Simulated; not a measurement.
# Na3Hg2: from a guess to a relaxed structure, part 4 of 4

Aim: relax a trial structure of Na3Hg2 and see where it ends.

DFT PBE, scalar-relativistic, plane waves, PAW. Earlier steps stand in the parts before.

### 5 Variant: mp_grid.shift [0.5, 0.5, 0.5], chi_scale 0.0, accuracy low, ecutwfc left out

input.yaml reads:

```yaml
crystal:
  lattice:
    - [7.3118361838, 0.0, 0.0]
    - [0.0, 7.3118361838, 0.0]
    - [0.0, 0.0, 7.3118361838]
  atoms:
    - { symbol: Na, position: [0.5, 0.0, 0.0] }
    - { symbol: Na, position: [0.5, 0.0, 0.5] }
    - { symbol: Na, position: [0.0, 0.5, 0.0] }
    - { symbol: Na, position: [0.5, 0.5, 0.0] }
    - { symbol: Na, position: [0.0, 0.5, 0.5] }
    - { symbol: Na, position: [0.0, 0.0, 0.5] }
    - { symbol: Hg, position: [0.25, 0.25, 0.25] }
    - { symbol: Hg, position: [0.25, 0.75, 0.75] }
    - { symbol: Hg, position: [0.75, 0.75, 0.25] }
    - { symbol: Hg, position: [0.75, 0.25, 0.75] }
kpoints:
  mp_grid: { grid: [6, 6, 6], shift: [0.5, 0.5, 0.5] }
hamiltonian:
  xc: pbe
scf:
  occupations: { method: gaussian, width: 0.1 }
  initial_density: { chi_scale: 0.0 }
output:
  forces: true
  eigenvalues: true
  stress: true
accuracy: low
```

Launch:

```
dft run input.yaml --threads 1 --pin off --max-ram 2560MiB --backend cpu --events-out ev --progress --plain --runs-dir out
```

Log, cut to the lines that bear on the results:

```text
Warning: RAYON_NUM_THREADS=1 ignored (pool sized by the plan → 1); use --threads N
[...]
Pseudopotentials: kind: paw
Pseudopotential: Na, paw, valence charge 9, recommended cutoff 420 eV (normal), Na.paw
Pseudopotential: Hg, paw, valence charge 20, recommended cutoff 420 eV (normal), Hg.paw
Functional definition: PBE
[...]
Crystal: 10 atoms, lattice volume = 390.912 Å³
[...]
  atom   5  Na     0.00000000    -0.00000000     0.00000000
  atom   6  Na     0.00000000    -0.00000000     0.00000000
  atom   7  Hg     0.00000000    -0.00000000    -0.00000000
  atom   8  Hg     0.00000000    -0.00000000    -0.00000000
[...]
--- Stress (GPa, compression-positive) ---
        0.011639       0.000000       0.000000
        0.000000       0.011639       0.000000
        0.000000       0.000000       0.011639
  P = ⅓ Tr σ = 0.0116 GPa (0.116 kbar)
--- Band table (eV; the first three rows and the last of 10) ---
[...]
```

Run time: 12 s. Hardware: 1 thread of Intel Xeon Platinum 8488C (Sapphire Rapids), shared host; peak memory 0.68 GiB.

```csv
run,ending,energy change,pressure (GPa),gap (eV),force (eV/Å),cycles,time
step 4,converged,0,0.0,0.00,0.00,-,2.1 min
variant,converged,-0.2 meV/atom,0.0,0.00,0.00,8,12 s
```

Changing the k-point mesh, start and accuracy level leaves the energy as it was (-0.2 meV/atom).

### 6 Results

This closing draws on all 4 parts. Changes of volume or cell count from the first structure of part 1.

| quantity | value |
| --- | --- |
| symmetry at the end (tolerance 0.05 Å) | space group Pn-3m (No. 224) |
| conventional cell | a = 7.312 Å, b = 7.312 Å, c = 7.312 Å, α = 90.00°, β = 90.00°, γ = 90.00° |
| volume | 39.09 Å³/atom |
| energy over the elements | -0.04 eV/atom |
| gap on the mesh | none (metal) |

What this shows: The space group Pn-3m (No. 224) is kept, and the volume per atom grows by 95.1 % from the first guess. The formation energy of this structure is too near zero to say whether it is bound against the elements. No finished test with a distortion of lower symmetry is shown, so the end may be a saddle point. Spin-orbit coupling is left out for Hg.
